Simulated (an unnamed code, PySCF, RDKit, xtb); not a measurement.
# [GaH4SeO2]+: from the formula to a structure, part 2 of 2

Given the formula [GaH4SeO2]+ (charge +1) and nothing else, which arrangement of the atoms is the most stable in the gas at 298.15 K, and what are its properties?

xtb, the unnamed code and PySCF; isolated molecules. The steps go on from the part before.

### Step 11. c005a at CCSD(T)/def2-SVP

The input, input.yaml:

```yaml
crystal:
  periodic: [false, false, false]
  atoms:
    - {symbol: Ga, position_ang: [1.203728, 0.061293, 2.332339]}
    - {symbol: O, position_ang: [0.451818, 0.068938, 3.902895]}
    - {symbol: O, position_ang: [-0.580594, 0.127282, 1.487896]}
    - {symbol: Se, position_ang: [3.020303, 0.007067, 0.985008]}
    - {symbol: H, position_ang: [0.975787, 0.072218, 4.713533]}
    - {symbol: H, position_ang: [-0.890696, 0.060270, 0.572878]}
    - {symbol: H, position_ang: [-1.332403, 0.140339, 2.105948]}
    - {symbol: H, position_ang: [2.164297, 0.172977, -0.204648]}
basis:
  gaussian:
    orbitals: def2-SVP
total_charge: 1
correlation:
  method: ccsd_t
  frozen_orbitals: {Se: 9, Ga: 9, O: 1, H: 0}
```

Run with:

```bash
$ dft run input.yaml --threads 2 --pin off --max-ram 4350MiB --events-out events.jsonl --progress --plain --runs-dir runs
```

Log (excerpt; [...] marks lines left out):

```text
Warning: RAYON_NUM_THREADS=2 ignored (pool sized by the plan → 2); use --threads N
Functional definition: HF
  name "HF"
[...]
1092 factors; integrals over basis functions are off by at most 1.3e-3 eV
[...]
mean field -121752.91977237 eV, -4474.3372745416 hartree, gradient 5.0e-6 eV, S^2 0.000000; 0 other end points of the search recorded, 0 dependent functions left out
20 core orbitals not correlated: weight in the atoms' cores, before any rotation towards them, 1.000 or more for the frozen orbitals, at most 0.000 for the correlated occupied ones
reference -121752.91977237 eV, -4474.3372745416 hartree; 22, 22 occupied and 70, 70 virtual orbitals, 1092 factors
second order -22.39104714 eV of doubles, -0.00000000 eV of singles
cycle   1  -21.86857293 eV  change    5.2e-1 eV  update   1.1e-1
[...]
cycle   9  -22.56697728 eV  change   -2.0e-5 eV  update   2.3e-5
perturbative correction -0.58614631 eV, -0.0215404794 hartree
Total energy: -121776.07289595 eV, -4475.1881361395 hartree
```

Run time: 27 s. Hardware: 2 threads of Arm Neoverse N1, shared host.

### Step 12. The ranking

Energies in kcal/mol from c477; G adds the thermal terms to the CCSD(T)/def2-SVP + MP2/def2-TZVPP - MP2/def2-SVP energy.

| label | SMILES | spin | PBE0-D3(BJ)/def2-SVP | HF/def2-SVP | MP2/def2-SVP | CCSD(T)/def2-SVP + MP2/def2-TZVPP - MP2/def2-SVP | G | share at equilibrium | T1 |
| --- | --- | --- | --- | --- | --- | --- | --- | --- | --- |
| c477 | [OH][Ga]([OH2+])[SeH] | singlet | 0.0 | 0.0 | 0.0 | 0.0 | 0.0 | 52.4 % | 0.012 |
| c005a | [OH][Ga]([OH2+])[SeH] | singlet | 1.1 | 0.9 | 1.2 | 0.9 | 0.1 | 47.6 % | 0.012 |
| c567b | [OH2][Ga].[OH][SeH] ‡ | singlet | 33.0 | 38.3 | 43.7 | 36.8 | 36.1 | < 0.1 % | 0.011 |

‡ marks the bonded skeleton alone, with all bonds drawn single: no Lewis structure was assigned that passes a check against the bond lengths.

Lowest found: c477, `[OH][Ga]([OH2+])[SeH]`, a singlet of point group Cs. Bond lengths: Ga1–O2 1.741 Å, Ga1–O3 1.974 Å, Ga1–Se4 2.261 Å, O2–H5 0.965 Å, O3–H6 0.969 Å, O3–H7 0.973 Å, Se4–H8 1.475 Å. Angles: O2–Ga1–O3 90.7°, O2–Ga1–Se4 156.6°, O3–Ga1–Se4 112.7°, Ga1–O2–H5 121.5°, Ga1–O3–H6 132.5°, Ga1–O3–H7 116.8°, Ga1–Se4–H8 89.7°, H6–O3–H7 110.7°.

```xyz
8

Ga   -0.1899   -0.5956   -0.3509
O     0.0661   -1.9050   -1.4696
O    -2.0557   -1.1718   -0.0639
Se    0.3524    1.2354    0.8590
H     0.9168   -2.0358   -1.9065
H    -2.7705   -0.8231    0.4893
H    -2.3535   -1.9560   -0.5562
H     1.7142    1.1965    0.2927
```

### Step 13. Density, orbitals and dipole (PBE0/def2-TZVPD)

The input, input.yaml:

```yaml
basis:
  gaussian: {orbitals: def2-TZVPD}
crystal:
  periodic: [false, false, false]
  atoms:
    - {symbol: Ga, position_ang: [-0.189918, -0.595565, -0.350851]}
    - {symbol: O, position_ang: [0.066127, -1.904978, -1.469618]}
    - {symbol: O, position_ang: [-2.055732, -1.171825, -0.063914]}
    - {symbol: Se, position_ang: [0.352439, 1.235351, 0.858956]}
    - {symbol: H, position_ang: [0.916758, -2.035834, -1.906498]}
    - {symbol: H, position_ang: [-2.770535, -0.823143, 0.489260]}
    - {symbol: H, position_ang: [-2.353544, -1.955988, -0.556232]}
    - {symbol: H, position_ang: [1.714224, 1.196481, 0.292689]}
total_charge: 1
output: {forces: true, orbitals: {seedname: orbitals}}
hamiltonian: {xc: pbe0}
```

Run with:

```bash
$ dft run input.yaml --threads 2 --pin off --max-ram 4350MiB --events-out events.jsonl --progress --plain --runs-dir runs
```

Log (excerpt; [...] marks lines left out):

```text
Warning: RAYON_NUM_THREADS=2 ignored (pool sized by the plan → 2); use --threads N
[... 2 set-up lines as earlier in the session ...]
[...]
1449 factors; their error is unknown
[...]
mean field -121865.27603603 eV, -4478.4662910733 hartree, gradient 5.0e-5 eV, S^2 0.000000; 0 other end points of the search recorded, 0 dependent functions left out
[...]
reference -121865.27607733 eV, -4478.4662925910 hartree; 42, 42 occupied and 185, 185 virtual orbitals, 1449 factors
Total energy: -121865.27607733 eV, -4478.4662925910 hartree
Atom 0 at    -0.189918    -0.595565    -0.350851 Å, force     0.047730    -0.020097    -0.034276 eV/Å
Atom 1 at     0.066127    -1.904978    -1.469618 Å, force     0.102729    -0.029549    -0.063497 eV/Å
Atom 2 at    -2.055732    -1.171825    -0.063914 Å, force    -0.181677    -0.104133    -0.009355 eV/Å
Atom 3 at     0.352439     1.235351     0.858956 Å, force     0.019129    -0.008321    -0.014029 eV/Å
Atom 4 at     0.916758    -2.035834    -1.906498 Å, force    -0.142453     0.061677     0.104046 eV/Å
Atom 5 at    -2.770535    -0.823143     0.489260 Å, force     0.137187    -0.055652    -0.097430 eV/Å
Atom 6 at    -2.353544    -1.955988    -0.556232 Å, force     0.052429     0.158884     0.102922 eV/Å
Atom 7 at     1.714224     1.196481     0.292689 Å, force    -0.035074    -0.002810     0.011618 eV/Å
Dipole moment:    -0.602088    -0.488877    -0.142743 e Å
```

Wall time 18 s (2 threads of Arm Neoverse N1, shared host); peak memory 0.78 GiB.

### Step 14. Frequencies after a tight-binding relaxation (GFN2-xTB)

The input, start.xyz:

```xyz
8
c477
Ga    -0.189918    -0.595565    -0.350851
O      0.066127    -1.904978    -1.469618
O     -2.055732    -1.171825    -0.063914
Se     0.352439     1.235351     0.858956
H      0.916758    -2.035834    -1.906498
H     -2.770535    -0.823143     0.489260
H     -2.353544    -1.955988    -0.556232
H      1.714224     1.196481     0.292689
```

Run with:

```bash
$ xtb start.xyz --gfn 2 --ohess tight --chrg 1
```

Log (excerpt; [...] marks lines left out):

```text
* xtb version 6.7.1
[...]
          :  # basis functions                  32          :
[...]
          :  # electrons                        24          :
[...]
          :  Hamiltonian                  GFN2-xTB          :
[...]
          :  net charge                          1          :
          :  unpaired electrons                  0          :
[...]
   *** convergence criteria satisfied after 12 iterations ***
[...]
   *** GEOMETRY OPTIMIZATION CONVERGED AFTER 12 ITERATIONS ***
[...]
   *** convergence criteria satisfied after 3 iterations ***
[...]
         ::                     SUMMARY                     ::
         :::::::::::::::::::::::::::::::::::::::::::::::::::::
         :: total energy             -14.198955060067 Eh    ::
         :: gradient norm              0.000236289236 Eh/a0 ::
         :: HOMO-LUMO gap              2.343311253689 eV    ::
         ::.................................................::
         :: SCC energy               -14.263162223822 Eh    ::
         :: -> isotropic ES            0.136900038853 Eh    ::
         :: -> anisotropic ES         -0.003290570504 Eh    ::
         :: -> anisotropic XC          0.001625081160 Eh    ::
         :: -> dispersion             -0.003606400916 Eh    ::
         :: repulsion energy           0.064207163755 Eh    ::
         :: add. restraining           0.000000000000 Eh    ::
         :: total charge               1.000000000000 e     ::
         :::::::::::::::::::::::::::::::::::::::::::::::::::::
[...]
        12        2.0000           -0.5676158             -15.4456 (HOMO)
        13                         -0.4815008             -13.1023 (LUMO)
[...]
     #   Z          covCN         q      C6AA      α(0)
     1  31          2.286     0.262   212.108    32.661
     2   8          1.564    -0.412    21.151     6.205
     3   8          2.269    -0.392    20.646     6.137
     4  34          1.791     0.224   228.305    26.330
     5   1          0.806     0.367     0.551     1.165
     6   1          0.804     0.376     0.532     1.146
     7   1          0.804     0.399     0.485     1.094
     8   1          0.924     0.178     1.218     1.726
[...]
          | TOTAL ENERGY              -14.198955060067 Eh   |
          | TOTAL ENTHALPY            -14.148698447951 Eh   |
          | TOTAL FREE ENERGY         -14.193210058629 Eh   |
          | GRADIENT NORM               0.000236276863 Eh/α |
[...]
```

### Step 15. Electronic excitations (TD-PBE0/def2-SVPD)

An in-house driver calls PySCF's response routines at TD-PBE0/def2-SVPD; it has no typed input.

Log:

```text
coarse grid: 35000 points
cycle   1  E = -4477.5904332737  dE = -7.209e-01  |g| = 9.697e-01  |ddm| = 3.672e+00
cycle   2  E = -4477.1007707968  dE =  4.897e-01  |g| = 1.836e+00  |ddm| = 3.095e+00
cycle   3  E = -4477.7405508494  dE = -6.398e-01  |g| = 2.712e-01  |ddm| = 2.245e+00
cycle   4  E = -4477.7549223533  dE = -1.437e-02  |g| = 9.217e-02  |ddm| = 3.978e-01
cycle   5  E = -4477.7563078063  dE = -1.385e-03  |g| = 1.540e-02  |ddm| = 8.709e-02
cycle   6  E = -4477.7563321458  dE = -2.434e-05  |g| = 2.618e-03  |ddm| = 1.506e-02
cycle   7  E = -4477.7563335453  dE = -1.399e-06  |g| = 7.577e-04  |ddm| = 4.272e-03
final grid: 70272 points
cycle   8  E = -4477.7562793150  dE = -1.291e-08  |g| = 8.476e-04  |ddm| = 2.871e-03
cycle   9  E = -4477.7562792361  dE =  7.889e-08  |g| = 1.042e-03  |ddm| = 2.671e-03
cycle  10  E = -4477.7562794751  dE = -2.390e-07  |g| = 1.367e-04  |ddm| = 1.511e-03
cycle  11  E = -4477.7562794777  dE = -2.620e-09  |g| = 1.554e-05  |ddm| = 1.275e-04
cycle  12  E = -4477.7562794778  dE = -3.820e-11  |g| = 6.079e-06  |ddm| = 1.984e-05
converged SCF energy = -4477.7562794778

Static polarisability (au): isotropic 59.047, principal 45.085 53.821 78.234

Singlet excitations
state   eV       nm        f      main configurations
  1   4.4409    279.2   0.01288   H->L 0.98
  2   5.6609    219.0   0.00276   H->L+2 0.93
  3   5.8082    213.5   0.01583   H->L+1 0.81, H-1->L 0.17
  4   6.3610    194.9   0.01709   H-2->L 0.95
  5   6.5229    190.1   0.01051   H->L+3 0.92
  6   7.1120    174.3   0.34620   H-1->L 0.60, H-2->L+1 0.12, H->L+1 0.10
  7   7.4449    166.5   0.00488   H-1->L+1 0.96
  8   7.6126    162.9   0.03609   H-1->L+2 0.40, H-2->L+1 0.37, H-3->L 0.16

Triplet excitations (Tamm-Dancoff, eV): 3.9724 5.0041 5.3014
```

The roots found:

```
excited state  energy (eV)  strength
            1        4.441    0.0129
            2        5.661    0.0028
            3        5.808    0.0158
            4        6.361    0.0171
            5        6.523    0.0105
            6        7.112    0.3462
            7        7.445    0.0049
            8        7.613    0.0361
```

### Step 16. NMR shieldings (GIAO PBE0/pcSseg-1)

An in-house driver calls PySCF's response routines at GIAO PBE0/pcSseg-1; it has no typed input.

Log:

```text
coarse grid: 35000 points
cycle   1  E = -4477.6924881171  dE = -8.456e-01  |g| = 1.483e+00  |ddm| = 2.910e+00
cycle   2  E = -4477.0593016409  dE =  6.332e-01  |g| = 2.283e+00  |ddm| = 2.032e+00
cycle   3  E = -4477.8708258303  dE = -8.115e-01  |g| = 5.052e-01  |ddm| = 1.583e+00
cycle   4  E = -4477.9164915900  dE = -4.567e-02  |g| = 1.545e-01  |ddm| = 3.477e-01
cycle   5  E = -4477.9194338946  dE = -2.942e-03  |g| = 4.433e-02  |ddm| = 1.101e-01
cycle   6  E = -4477.9196340525  dE = -2.002e-04  |g| = 8.096e-03  |ddm| = 3.071e-02
cycle   7  E = -4477.9196442361  dE = -1.018e-05  |g| = 2.164e-03  |ddm| = 9.396e-03
cycle   8  E = -4477.9196452316  dE = -9.955e-07  |g| = 5.784e-04  |ddm| = 3.104e-03
final grid: 70272 points
cycle   9  E = -4477.9195911498  dE =  4.353e-08  |g| = 8.923e-04  |ddm| = 1.605e-03
cycle  10  E = -4477.9195909717  dE =  1.782e-07  |g| = 1.383e-03  |ddm| = 2.154e-03
cycle  11  E = -4477.9195913147  dE = -3.431e-07  |g| = 6.778e-05  |ddm| = 1.217e-03
cycle  12  E = -4477.9195913159  dE = -1.207e-09  |g| = 1.930e-05  |ddm| = 6.746e-05
cycle  13  E = -4477.9195913160  dE = -7.458e-11  |g| = 4.565e-06  |ddm| = 1.287e-05
converged SCF energy = -4477.9195913160

GIAO shielding tensors (ppm)
atom      isotropic    diamagn.    paramagn.     s11        s22        s33       span
  0 Ga    1498.458    2639.666   -1141.208   1092.742   1255.325   2147.307   1054.565
  1 O      241.904     392.672    -150.768    128.732    260.501    336.480    207.747
  2 O      293.515     391.191     -97.676    252.823    305.192    322.529     69.706
  3 Se    2159.530    2999.592    -840.062   1882.826   2183.113   2412.649    529.823
  4 H       26.603      30.293      -3.689     18.558     20.245     41.008     22.450
  5 H       26.569      27.550      -0.981     16.919     21.341     41.447     24.528
  6 H       26.140      26.406      -0.266     16.320     21.578     40.522     24.202
  7 H       29.091      27.622       1.469     18.701     23.623     44.949     26.248
```

Isotropic shieldings, averaged over atoms that the bond graph makes equivalent (absolute, not shifts; non-relativistic, which misses 10 ppm and more beside bromine and heavier atoms):

| atoms | shielding (ppm) |
| --- | --- |
| Ga1 | 1498.5 |
| O2 | 241.9 |
| O3 | 293.5 |
| Se4 | 2159.5 |
| H5 | 26.60 |
| H6, H7 | 26.35 |
| H8 | 29.09 |

### Step 17. One electron fewer at the same geometry (PBE0/def2-TZVPD)

Edit input.yaml of step 13 so:

```diff
@@ -1,3 +1 @@
-basis:
-  gaussian: {orbitals: def2-TZVPD}
 crystal:
@@ -13,4 +11,6 @@
     - {symbol: H, position_ang: [1.714224, 1.196481, 0.292689]}
-total_charge: 1
-output: {forces: true, orbitals: {seedname: orbitals}}
-hamiltonian: {xc: pbe0}
+basis:
+  gaussian: {orbitals: def2-TZVPD}
+total_charge: 2
+magnetization: {spin_polarized: true, initial_magnetization: 1}
+hamiltonian: {xc: {name: PBE0}}
```

Run with:

```bash
$ dft run input.yaml --threads 2 --pin off --max-ram 4350MiB --events-out events.jsonl --progress --plain --runs-dir runs
```

Log:

```text
Warning: RAYON_NUM_THREADS=2 ignored (pool sized by the plan → 2); use --threads N
[... 2 set-up lines as earlier in the session ...]
  parameter a = 0.25
  parameter kappa = 0.804
  parameter beta = 0.06672455060314922
  exchange = (1 - a)*pbe_x(kappa = kappa, mu = beta*pi^2/3) + a*exact_x
  correlation = pbe_c(beta = beta)
1449 factors; their error is unknown
mean field evaluation 1: about -121819.2054 eV, gradient 9.8e1 eV
mean field evaluation 2: about -121534.1295 eV, gradient 2.1e2 eV
mean field evaluation 4: about -121835.8563 eV, gradient 5.2e1 eV
mean field evaluation 8: about -121850.2570 eV, gradient 1.9e0 eV
mean field evaluation 16: about -121850.7326 eV, gradient 7.9e-3 eV
mean field -121850.73261552 eV, -4477.9318302275 hartree, gradient 7.7e-5 eV, S^2 0.755210; 0 other end points of the search recorded, 0 dependent functions left out
reference -121850.73265190 eV, -4477.9318315642 hartree; 42, 41 occupied and 185, 186 virtual orbitals, 1449 factors
Total energy: -121850.73265190 eV, -4477.9318315642 hartree
```

It took 27 s on 2 threads of Arm Neoverse N1, shared host; peak memory 1 GiB.

Difference from the parent: 14.54 eV.

### Step 18. One electron more at the same geometry (PBE0/def2-TZVPD)

Edit input.yaml of step 17 so:

```diff
@@ -1 +1,4 @@
+basis:
+  gaussian:
+    orbitals: def2-TZVPD
 crystal:
@@ -11,6 +14,8 @@
     - {symbol: H, position_ang: [1.714224, 1.196481, 0.292689]}
-basis:
-  gaussian: {orbitals: def2-TZVPD}
-total_charge: 2
-magnetization: {spin_polarized: true, initial_magnetization: 1}
-hamiltonian: {xc: {name: PBE0}}
+magnetization:
+  spin_polarized: true
+  initial_magnetization: 1
+hamiltonian:
+  xc: {name: PBE0}
+scf:
+  lower_state_search: "off"
```

Run with:

```bash
$ dft run input.yaml --threads 2 --pin off --max-ram 4350MiB --events-out events.jsonl --progress --plain --runs-dir runs
```

Log (excerpt; [...] marks lines left out):

```text
Warning: RAYON_NUM_THREADS=2 ignored (pool sized by the plan → 2); use --threads N
[... 2 set-up lines as earlier in the session ...]
[...]
1449 factors; their error is unknown
[...]
mean field -121870.01563798 eV, -4478.6404682323 hartree, gradient 9.0e-6 eV, S^2 0.752265; 0 other end points of the search recorded, 0 dependent functions left out
reference -121870.01568691 eV, -4478.6404700304 hartree; 43, 42 occupied and 184, 185 virtual orbitals, 1449 factors
Total energy: -121870.01568691 eV, -4478.6404700304 hartree
Checks for a lower state left out: stability, starts, cluster_reference, orbital_swaps, neighbouring_geometries, increment
```

It took 19 s on 2 threads of Arm Neoverse N1, shared host; peak memory 0.87 GiB.

Parent less the species with the added electron: 4.74 eV.

### Step 19. The triplet at the same geometry (PBE0/def2-TZVPD)

Edit input.yaml of step 18 so:

```diff
@@ -1,4 +1 @@
-basis:
-  gaussian:
-    orbitals: def2-TZVPD
 crystal:
@@ -14,8 +11,6 @@
     - {symbol: H, position_ang: [1.714224, 1.196481, 0.292689]}
-magnetization:
-  spin_polarized: true
-  initial_magnetization: 1
-hamiltonian:
-  xc: {name: PBE0}
-scf:
-  lower_state_search: "off"
+basis:
+  gaussian: {orbitals: def2-TZVPD}
+hamiltonian: {xc: {name: PBE0}}
+magnetization: {spin_polarized: true, initial_magnetization: 2}
+total_charge: 1
```

Run with:

```bash
$ dft run input.yaml --threads 2 --pin off --max-ram 4350MiB --events-out events.jsonl --progress --plain --runs-dir runs
```

Log (excerpt; [...] marks lines left out):

```text
Warning: RAYON_NUM_THREADS=2 ignored (pool sized by the plan → 2); use --threads N
[... 7 set-up lines as earlier in the session ...]
1449 factors; their error is unknown
mean field evaluation 1: about -121839.7780 eV, gradient 7.9e1 eV
mean field evaluation 2: about -121635.9610 eV, gradient 1.7e2 eV
mean field evaluation 4: about -121859.5107 eV, gradient 1.9e1 eV
mean field evaluation 8: about -121860.6301 eV, gradient 6.6e-1 eV
mean field evaluation 16: about -121861.0920 eV, gradient 5.3e-3 eV
mean field evaluation 32: about -121860.9642 eV, gradient 1.5e0 eV
mean field -121861.09196423 eV, -4478.3125292707 hartree, gradient 3.7e-5 eV, S^2 2.006008; 4 other end points of the search recorded, 0 dependent functions left out
reference -121861.09203241 eV, -4478.3125317763 hartree; 43, 41 occupied and 184, 186 virtual orbitals, 1449 factors
Total energy: -121861.09203241 eV, -4478.3125317763 hartree
```

It took 41 s on 2 threads of Arm Neoverse N1, shared host; peak memory 1 GiB.

It lies 4.18 eV above the singlet.

### Step 20. What came out

This closing draws on all 2 parts.

| quantity | value |
| --- | --- |
| lowest structure found | [OH][Ga]([OH2+])[SeH], singlet, Cs |
| next finalist | [OH][Ga]([OH2+])[SeH], singlet, 0.1 kcal/mol higher in G |
| share at equilibrium, among the finalists | 52.4 % |
| funnel | 47 starts, 35 minima at GFN2-xTB, 12 screening runs, 3 relaxed, 3 ranked |
| harmonic wavenumbers, lowest and highest (PBE0-D3(BJ)/def2-SVP) | 100 and 3897 cm⁻¹ |
| rotational constants, same geometry | 0.2324, 0.04656, 0.03879 cm⁻¹ |
| HOMO energy (PBE0/def2-TZVPD) | -12.29 eV |
| LUMO energy (PBE0/def2-TZVPD) | -6.40 eV |
| HOMO–LUMO gap (PBE0/def2-TZVPD) | 5.90 eV |
| lowest excitation (TD-PBE0/def2-SVPD) | 4.44 eV (f = 0.013) |
| strongest of the states computed, same level | 7.11 eV (f = 0.346) |
| lowest triplet excitation, same level, Tamm-Dancoff | 3.97 eV |
| vertical ionisation energy | 14.54 eV |
| vertical recombination energy (electron added) | 4.74 eV |
| vertical triplet less singlet | +4.18 eV |

The lowest structure found is `[OH][Ga]([OH2+])[SeH]`. The next finalist is drawn with the same bonds. At 0.1 kcal/mol the two aren't resolved. PBE0-D3(BJ)/def2-SVP, HF/def2-SVP and MP2/def2-SVP already put its bonding pattern lowest among the structures in one piece. The search is not exhaustive (a finite list of starts, one conformer a finalist), so a lower isomer can't be ruled out. Patterns outside the rules of the enumeration were met only by chance.
